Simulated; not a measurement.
# CeO2 (cotunnite type): the structure under pressure

Aim: for CeO2 (cotunnite type), follow the structure under pressure.

Program: an electronic-structure code. Level of theory: DFT PBE, scalar-relativistic, plane waves, PAW. These are calculated values, not measurements.

### Step 1. Starting point

Symmetry: Pnma, No. 62, orthorhombic system. The conventional cell has a = 5.450 Å, b = 3.300 Å, c = 6.400 Å, α = 90.00°, β = 90.00°, γ = 90.00°. Ce (site symmetry m) has 7 O at 2.08 to 2.27 Å in its first shell of neighbours. Around O (site symmetry m) lie 4 Ce at 2.08 to 2.13 Å. O (site symmetry m) has 3 Ce at 2.16 to 2.27 Å in its first shell of neighbours.

Structure file:

```cif
data_structure
_symmetry_space_group_name_H-M 'Pnma'
_symmetry_Int_Tables_number 62
_cell_length_a 5.4500
_cell_length_b 3.3000
_cell_length_c 6.4000
_cell_angle_alpha 90.000
_cell_angle_beta 90.000
_cell_angle_gamma 90.000
_cell_volume 115.10
loop_
_atom_site_label
_atom_site_type_symbol
_atom_site_symmetry_multiplicity
_atom_site_Wyckoff_symbol
_atom_site_fract_x
_atom_site_fract_y
_atom_site_fract_z
_atom_site_occupancy
Ce1 Ce 4 c 0.24500 0.25000 0.11500 1
O1 O 4 c 0.36000 0.25000 0.42500 1
O2 O 4 c 0.02500 0.75000 0.34000 1
```

### Step 2. Cell and atoms relaxed at 20 GPa

The input, input.yaml:

```yaml
crystal:
  lattice:
    - [5.45, 0.0, 0.0]
    - [0.0, 3.3, 0.0]
    - [0.0, 0.0, 6.4]
  atoms:
    - { symbol: Ce, position: [0.245, 0.25, 0.115] }
    - { symbol: Ce, position: [0.745, 0.25, 0.385] }
    - { symbol: Ce, position: [0.755, 0.75, 0.885] }
    - { symbol: Ce, position: [0.255, 0.75, 0.615] }
    - { symbol: O, position: [0.36, 0.25, 0.425] }
    - { symbol: O, position: [0.86, 0.25, 0.075] }
    - { symbol: O, position: [0.64, 0.75, 0.575] }
    - { symbol: O, position: [0.14, 0.75, 0.925] }
    - { symbol: O, position: [0.025, 0.75, 0.34] }
    - { symbol: O, position: [0.525, 0.75, 0.16] }
    - { symbol: O, position: [0.975, 0.25, 0.66] }
    - { symbol: O, position: [0.475, 0.25, 0.84] }
scf:
  occupations: { method: fixed }
output:
  forces: true
  stress: true
  eigenvalues: true
  write_density: true
  write_potential: true
  elf: true
  volumetric_format: npy
hamiltonian:
  xc: pbe
basis:
  ecutwfc: 560
kpoints:
  mp_grid: { grid: [5, 8, 4] }
relax:
  f_tol: 0.005
  max_steps: 60
  cell: { stress_tol: 0.03, p_target: 20 }
```

Launch:

```bash
$ dft run input.yaml --threads 8 --pin off --max-ram 24576MiB --backend cpu --events-out ev --progress --plain --runs-dir out
```

Log:

```text
Warning: RAYON_NUM_THREADS=8 ignored (pool sized by the plan → 8); use --threads N
Engine: dft, x86_64-unknown-linux-gnu
Pseudopotentials: kind: paw
Pseudopotential: Ce, paw, valence charge 12, recommended cutoff 420 eV (normal), Ce.paw
Pseudopotential: O, paw, valence charge 6, recommended cutoff 420 eV (normal), O.paw
Functional definition: PBE
  parameter kappa = 0.804
  parameter beta = 0.06672455060314922
  exchange = pbe_x(kappa = kappa, mu = beta*pi^2/3)
  correlation = pbe_c(beta = beta)
Crystal: 12 atoms, lattice volume = 115.104 Å³
Basis set: ecut = 560 eV, 3489 PW (Γ), exchange–correlation on 90×54×100 points (8 copies of the dense FFT grid, shifted against one another)
Bands: 60, of which v1, the nominal top of the filled ones, is band 48 counted from 1 (47 counted from 0)
Symmetry: 8 space group operations
Space group: Pnma (ITA 62), of the structure as read, at distance tolerance 4.9e-5 Å
k-points: 45 of 160
Non-local potential: Ce, projectors of the file, l = 0: 3, l = 1: 2, l = 2: 2, l = 3: 3
Non-local potential: O, projectors of the file, l = 0: 2, l = 1: 2, l = 2: 1
PAW form: soft (Blöchl's): semilocal exchange-correlation on the pseudo side does not see the compensation charge
PAW one-centre angular grid: Ce, 590 points (default); XC on 64 Gauss nodes
PAW one-centre angular grid: O, 110 points (default); XC on 64 Gauss nodes
Initial density: superposition of atomic densities (neutral atoms: chi_scale 0, normalization atom), corrected by the library's trained network
Initial wavefunctions: pseudopotential atomic-orbital guess
Functional: x = pbe(κ = 0.804, μ = 0.2195149727645171), c = pbe(β = 0.06672455060314922)
SCF iter   1: F=—  HF=-30853.011990 eV  |F-HF|=—  |Δ(HF+E_count)|=         —  Δρ=1.08e-2  dr2=7.95e-2  ethr=1.77e-3  ⟨swp⟩=3.1  Hψ=9888  notcnv=0  defer=268
preconditioner: auto → Resta (q_TF=auto, 2.647 Å⁻¹)  ε∞=7.5  [insulator: Δε(μ)=1.834 eV  Ē_g=13.261 eV  n_scr=38 (ndim 8)  ℏωp=33.9 eV  f_vac=0.006  ε∞_Penn≈7.5]
SCF iter   2: F=—  HF=-30853.011118 eV  |F-HF|=—  |Δ(HF+E_count)|=   8.72e-4  Δρ=6.87e-3  dr2=3.99e-2  ethr=8.28e-5  ⟨swp⟩=2.7  Hψ=4990  notcnv=0  defer=403
SCF iter   3: F=—  HF=-30853.007547 eV  |F-HF|=—  |Δ(HF+E_count)|=   3.57e-3  Δρ=3.36e-3  dr2=5.13e-3  ethr=4.16e-5  ⟨swp⟩=2.6  Hψ=4104  notcnv=0  defer=416
SCF iter   4: F=—  HF=-30853.009010 eV  |F-HF|=—  |Δ(HF+E_count)|=   1.46e-3  Δρ=9.63e-4  dr2=5.88e-4  ethr=5.34e-6  ⟨swp⟩=2.0  Hψ=4455  notcnv=0  defer=449
SCF iter   5: F=—  HF=-30853.009148 eV  |F-HF|=—  |Δ(HF+E_count)|=   1.38e-4  Δρ=3.02e-4  dr2=6.51e-5  ethr=6.13e-7  ⟨swp⟩=2.0  Hψ=3950  notcnv=0  defer=450
SCF iter   6: F=—  HF=-30853.009180 eV  |F-HF|=—  |Δ(HF+E_count)|=   3.12e-5  Δρ=9.33e-5  dr2=1.12e-5  ethr=6.78e-8  ⟨swp⟩=2.2  Hψ=4834  notcnv=0  defer=399
SCF iter   7: F=—  HF=-30853.009179 eV  |F-HF|=—  |Δ(HF+E_count)|=   3.81e-7  Δρ=3.67e-5  dr2=1.60e-6  ethr=1.17e-8  ⟨swp⟩=2.1  Hψ=3397  notcnv=0  defer=262
SCF iter   8: F=-30853.009179 eV  HF=-30853.009179 eV  |F-HF|=1.59e-9  |Δ(HF+E_count)|=   1.14e-7  Δρ=4.83e-6  dr2=1.94e-8  ethr=1.04e-10  ⟨swp⟩=16.8  Hψ=24678  notcnv=0
SCF 1 converged in 8 iterations: F = -30853.009179 eV  dr2 = 1.94e-8
relax step   1: F+E_penalty+E_count = -30853.00917912 eV  Δ(F+E_penalty+E_count) = +0.000e0 eV  max|allowed force component| = 1.124e0 eV/Å  Δτ_max = 0.0000 Å  P = +94.425 GPa  Ω = 115.104 Å³  (8 SCF iters, dr2 threshold 1.00e-7 eV, accepted)
[... from here on, the SCF cycles and remarks between the steps are left out ...]
relax step   2: F+E_penalty+E_count = -30859.56933753 eV  Δ(F+E_penalty+E_count) = -6.560e0 eV  max|allowed force component| = 3.792e-1 eV/Å  Δτ_max = 0.0196 Å  P = +35.283 GPa  Ω = 131.831 Å³  energy of the carried Pulay correction = -4.211e-3 eV  (10 SCF iters, dr2 threshold 1.20e-6 eV, accepted)
relax step   3: F+E_penalty+E_count = -30860.49458448 eV  Δ(F+E_penalty+E_count) = -9.252e-1 eV  max|allowed force component| = 3.730e-1 eV/Å  Δτ_max = 0.0531 Å  P = +23.455 GPa  Ω = 136.715 Å³  energy of the carried Pulay correction = -5.277e-3 eV  (9 SCF iters, dr2 threshold 1.20e-6 eV, accepted)
relax step   4: F+E_penalty+E_count = -30860.84997518 eV  Δ(F+E_penalty+E_count) = -3.554e-1 eV  max|allowed force component| = 4.882e-2 eV/Å  Δτ_max = 0.0414 Å  P = +20.166 GPa  Ω = 138.958 Å³  energy of the carried Pulay correction = -5.745e-3 eV  (7 SCF iters, dr2 threshold 1.20e-6 eV, accepted)
relax step   5: F+E_penalty+E_count = -30860.86094952 eV  Δ(F+E_penalty+E_count) = -1.097e-2 eV  max|allowed force component| = 2.569e-2 eV/Å  Δτ_max = 0.0121 Å  P = +19.944 GPa  Ω = 139.037 Å³  energy of the carried Pulay correction = -5.762e-3 eV  (6 SCF iters, dr2 threshold 3.36e-7 eV, accepted)
relax step   6: F+E_penalty+E_count = -30860.86114335 eV  Δ(F+E_penalty+E_count) = -1.938e-4 eV  max|allowed force component| = 3.529e-3 eV/Å  Δτ_max = 0.0037 Å  P = +20.009 GPa  Ω = 139.035 Å³  energy of the carried Pulay correction = -5.761e-3 eV  (7 SCF iters, dr2 threshold 7.52e-8 eV, accepted)
relax step   7: F+E_penalty+E_count = -30860.86182007 eV  Δ(F+E_penalty+E_count) = -6.767e-4 eV  max|allowed force component| = 1.360e-4 eV/Å  Δτ_max = 0.0003 Å  P = +19.999 GPa  Ω = 139.040 Å³  energy of the carried Pulay correction = -5.762e-3 eV  (6 SCF iters, dr2 threshold 3.88e-9 eV, accepted)
relax step   8: F+E_penalty+E_count = -30860.86512865 eV  Δ(F+E_penalty+E_count) = -3.309e-3 eV  max|allowed force component| = 3.726e-4 eV/Å  Δτ_max = 0.0000 Å  P = +19.974 GPa  Ω = 139.040 Å³  stress off target by 3.14e-2 GPa  SCF on the basis re-selected at this cell (its energy is not comparable with the rows above)  (7 SCF iters)
relax step   9: F+E_penalty+E_count = -30860.86339862 eV  Δ(F+E_penalty+E_count) = +1.730e-3 eV  max|allowed force component| = 1.385e-4 eV/Å  Δτ_max = 0.0000 Å  P = +20.000 GPa  Ω = 139.026 Å³  energy of the carried Pulay correction = +2.699e-6 eV  (5 SCF iters, dr2 threshold 2.46e-9 eV, accepted)
relax step  10: F+E_penalty+E_count = -30860.86339419 eV  Δ(F+E_penalty+E_count) = +4.437e-6 eV  max|allowed force component| = 1.378e-4 eV/Å  Δτ_max = 0.0000 Å  P = +20.000 GPa  Ω = 139.026 Å³  stress off target by 2.31e-3 GPa  SCF on the basis re-selected at this cell (its energy is not comparable with the rows above)  (5 SCF iters)
basis re-selected at this cell: Δ(F+E_penalty+E_count) = +4.437e-6 eV, ΔP = -0.000 GPa vs the last step (what re-selecting the basis moved, of the pressure what is left beyond the Pulay correction that the steps carried, after the strain that the cell walked since its last selection, with what the two solves' SCF thresholds leave and, on support functions, any second-order correction that the steps lacked; it is no measure of the basis error at this ecutwfc). This SCF's stress stands 2.31e-3 GPa from its target on what of the cell is left free (relax.cell.stress_tol is 3.00e-2 GPa) and its largest allowed force component is 1.38e-4 eV/Å (relax.f_tol is 5.00e-3 eV/Å): within both
SCF converged after 5 iterations
Free energy (F): -30860.863394 eV
Harris-Foulkes:  -30860.863394 eV  (|F-HF|=3.64e-12)
Internal energy: -30860.863394 eV  (E = F + TS)
E sigma→0 (E₀):  -30860.863394 eV
Fermi energy:    13.946488 eV
--- Per-component energies (eV) ---
  E_band       = 336.078269
  E_kinetic    = 2983.032806
  E_local      = -2938.884237  (includes V_loc(G=0)·N_el)
  E_nonlocal   = 121.936990
  E_hartree    = 1042.137166
  E_xc         = -1528.218849
  E_vxc        = -1802.264043  (∫ρ·V_xc dr)
  E_paw        = -23142.369348  (= ΣΔE_a)
  E_vpaw       = -112.022403  (= ΣTr[D̂ρ^β])
  E_aug_tail   = 0.004921  (compensation charges beyond the density's cutoff)
  E_ewald      = -7398.502842
  E_smearing   = -0.000000  (= −TS)
  E_closure    = -0.000000  (closes the sum)
  Σ components = -30860.863394   (vs F -30860.863394, Δ=0.00e0)
--- Forces (eV/Å), atoms counted from 1 ---
  atom   1  Ce    -0.00009772    -0.00000000    -0.00003595
  atom   2  Ce    -0.00009772    -0.00000000     0.00003595
  atom   3  Ce     0.00009772     0.00000000     0.00003595
  atom   4  Ce     0.00009772     0.00000000    -0.00003595
  atom   5  O      0.00013776    -0.00000000     0.00009755
  atom   6  O      0.00013776    -0.00000000    -0.00009755
  atom   7  O     -0.00013776     0.00000000    -0.00009755
  atom   8  O     -0.00013776     0.00000000     0.00009755
  atom   9  O      0.00005362     0.00000000    -0.00000999
  atom  10  O      0.00005362    -0.00000000     0.00000999
  atom  11  O     -0.00005362     0.00000000     0.00000999
  atom  12  O     -0.00005362     0.00000000    -0.00000999
  max |Σ_I F_I| component: 9.97e-18 eV/Å
--- Stress (GPa, compression-positive) ---
       20.000071      -0.000000      -0.000000
       -0.000000      20.002307      -0.000000
       -0.000000      -0.000000      19.998672
  P = ⅓ Tr σ = 20.0004 GPa (200.004 kbar)
--- Band table (eV; the first three rows and the last of 45) ---
  k-point 0: bands = ["-19.0543", "-18.7472", "-18.6884", "-18.6808", "-5.9367", "-5.4069", "-4.7172", "-4.2803", "-3.5047", "-3.1706", "-2.8180", "-2.4466", "-1.6485", "-1.4979", "-1.1935", "-1.1173", "-1.0913", "-1.0058", "-0.9738", "-0.4825", "0.5508", "0.8039", "1.4539", "1.8270", "9.9133", "9.9724", "10.1466", "10.1604", "10.2251", "10.5427", "10.5716", "10.5941", "11.0215", "11.1731", "11.2996", "11.3099", "11.6007", "11.6896", "12.1077", "12.1888", "12.2218", "12.3313", "12.7973", "12.8537", "13.0347", "13.6718", "13.8022", "13.9465", "15.4981", "15.5453", "15.5995", "15.6136", "15.6198", "15.7579", "15.7769", "15.7963", "15.8241", "15.8420", "15.8480", "15.8895"]
[... 3 lines left out ...]
--- Relaxed structure (8 steps of the walk, 8 accepted, 2 SCFs on fresh bases) ---
  F+E_penalty+E_count = -30860.86339419 eV   max|allowed force component| = 1.378e-4 eV/Å   (the final SCF, on the basis selected at the relaxed cell)
  cell:  # Å, volume = 139.0262 Å³
    - [5.82170965230599, 5.1785545212373486e-33, -1.3378226321231662e-32]
    - [4.180890479355245e-33, 3.5508740881049294, -5.226178971300915e-34]
    - [-1.5710210725850028e-32, -1.0135619823129048e-33, 6.725285683095888]
  atoms:
    - { symbol: Ce, position: [0.2517105989405483, 0.24999999999999997, 0.1048215266479764] }
    - { symbol: Ce, position: [0.7517105989405481, 0.24999999999999997, 0.3951784733520236] }
    - { symbol: Ce, position: [0.7482894010594517, 0.7499999999999999, 0.8951784733520236] }
    - { symbol: Ce, position: [0.24828940105945163, 0.7499999999999999, 0.6048215266479762] }
    - { symbol: O, position: [0.35998709932827877, 0.24999999999999997, 0.42737156818433547] }
    - { symbol: O, position: [0.859987099328279, 0.24999999999999997, 0.07262843181566449] }
    - { symbol: O, position: [0.6400129006717209, 0.7499999999999999, 0.5726284318156644] }
    - { symbol: O, position: [0.1400129006717212, 0.7499999999999999, 0.9273715681843354] }
    - { symbol: O, position: [0.023273576148578768, 0.7499999999999999, 0.3351566970512062] }
    - { symbol: O, position: [0.5232735761485788, 0.7499999999999999, 0.16484330294879374] }
    - { symbol: O, position: [0.9767264238514212, 0.24999999999999997, 0.6648433029487935] }
    - { symbol: O, position: [0.47672642385142117, 0.24999999999999997, 0.8351566970512062] }
```

Wall time 37 s (8 threads of Intel Xeon 6975P-C (Granite Rapids), shared host); peak memory 1.3 GiB.

Step by step:

```csv
step,E - E(step 1) (eV/cell),largest force component (eV/Å),pressure (GPa),volume (Å³)
1,0.0000,1.1244,94.43,115.10
2,-6.5602,0.3792,35.28,131.83
3,-7.4854,0.3730,23.45,136.72
4,-7.8408,0.0488,20.17,138.96
5,-7.8518,0.0257,19.94,139.04
6,-7.8520,0.0035,20.01,139.03
7,-7.8526,0.0001,20.00,139.04
8,-7.8560,0.0004,19.97,139.04
9,-7.8542,0.0001,20.00,139.03
10,-7.8542,0.0001,20.00,139.03
```

Step 1 is the start. Steps 8, 10 each repeat the geometry before them on a plane-wave basis chosen anew, so the energy can jump there without any move.

«Before» is this run's own start.

|  | before | after | change |
| --- | --- | --- | --- |
| a (Å) | 5.450 | 5.822 | +6.8 % |
| b (Å) | 3.300 | 3.551 | +7.6 % |
| c (Å) | 6.400 | 6.725 | +5.1 % |
| volume (Å³/atom) | 9.59 | 11.59 | +20.8 % |
| shortest distance (Å) | 2.081 | 2.236 | +7.5 % |
| space group (0.01 Å) | Pnma | Pnma | same |

The run keeps the 8 symmetry operations of the start, so it could not have lowered the symmetry.

Density in a lattice plane of the grid's cell (edges 5.82 and 6.73 Å, at 0.250 of the third edge), which holds Ce and O.

Values in e/Å³, 12 rows by 10 columns:
```
0.10 0.09 0.22 0.36 1.28 2.30 0.49 0.15 0.25 0.25
0.17 0.09 0.07 0.28 3.46 6.93 1.05 0.14 0.09 0.16
2.09 0.43 0.09 0.17 1.06 2.09 0.43 0.09 0.17 1.06
6.93 1.05 0.14 0.09 0.16 0.17 0.09 0.07 0.28 3.46
2.30 0.49 0.15 0.25 0.25 0.10 0.09 0.22 0.36 1.28
0.24 0.12 0.27 1.88 2.44 0.42 0.47 2.00 1.97 0.63
0.12 0.07 0.40 4.80 6.18 0.79 1.29 0.34 0.03 1.34
0.10 0.07 0.24 1.22 1.46 0.35 0.91 2.19 2.09 0.99
0.11 0.21 0.80 0.93 0.33 0.11 0.21 0.80 0.93 0.33
0.35 0.91 2.19 2.09 0.99 0.10 0.07 0.24 1.22 1.46
0.79 1.29 0.34 0.03 1.34 0.12 0.07 0.40 4.80 6.18
0.42 0.47 2.00 1.97 0.63 0.24 0.12 0.27 1.88 2.44
```
Columns run along the first of these edges and rows up along the second, over one cell in 10 and 12 even steps from the bottom left corner. Atoms in the plane (fractional): Ce at (0.25, 0.10), Ce at (0.75, 0.40), O at (0.36, 0.43), O at (0.86, 0.07), O at (0.98, 0.66), O at (0.48, 0.84).

ELF in the same plane.

Ten even steps from ' ' (0.01) to '@' (0.91):
```
::    ==****==--==##%%##==....--**####++
          ....++%%%%%%%%##--    ..::::..
..        ..==%%%%++==%%%%++          ..
**++--    ..++%%%%****%%%%++..    ::++**
%%%%##--    ::**%%%%%%%%##--    ::**%%%%
**%%%%++..    ::++****++--    ..++%%%%**
==%%%%++          ....        ..==%%%%++
%%%%##--    ..::::..          ....++%%%%
%%##==....--**####++::    ==****==--==##
::::    --##%%%%%%%%++..==@@@@@@@@##--::
      ..**%%##++**%%**::##@@%%++##@@%%::
      ..**%%%%++**%%++--%%@@==  --@@@@==
        --##%%%%%%%%==::%%@@##--##@@@@==
        ..::--++++==....**@@@@@@@@%%++..
    ..==****++--..      ..==****++--..  
....**@@@@@@@@%%++..        ..::--++++==
==::%%@@##--##@@@@==        --##%%%%%%%%
++--%%@@==  --@@@@==      ..**%%%%++**%%
**::##@@%%++##@@%%::      ..**%%##++**%%
++..==@@@@@@@@##--::::::    --##%%%%%%%%
```
Columns run along the first of these edges and rows up along the second, over one cell in 20 and 20 even steps from the bottom left corner. Atoms in the plane (fractional): Ce at (0.25, 0.10), Ce at (0.75, 0.40), O at (0.36, 0.43), O at (0.86, 0.07), O at (0.98, 0.66), O at (0.48, 0.84).

Both are smooth fields of the valence electrons: close to the nuclei they are not physical.

Outside the cores ELF peaks at 0.83 in the shell around O, 0.6 Å from O.

(Part 1 of 4 ends here.)
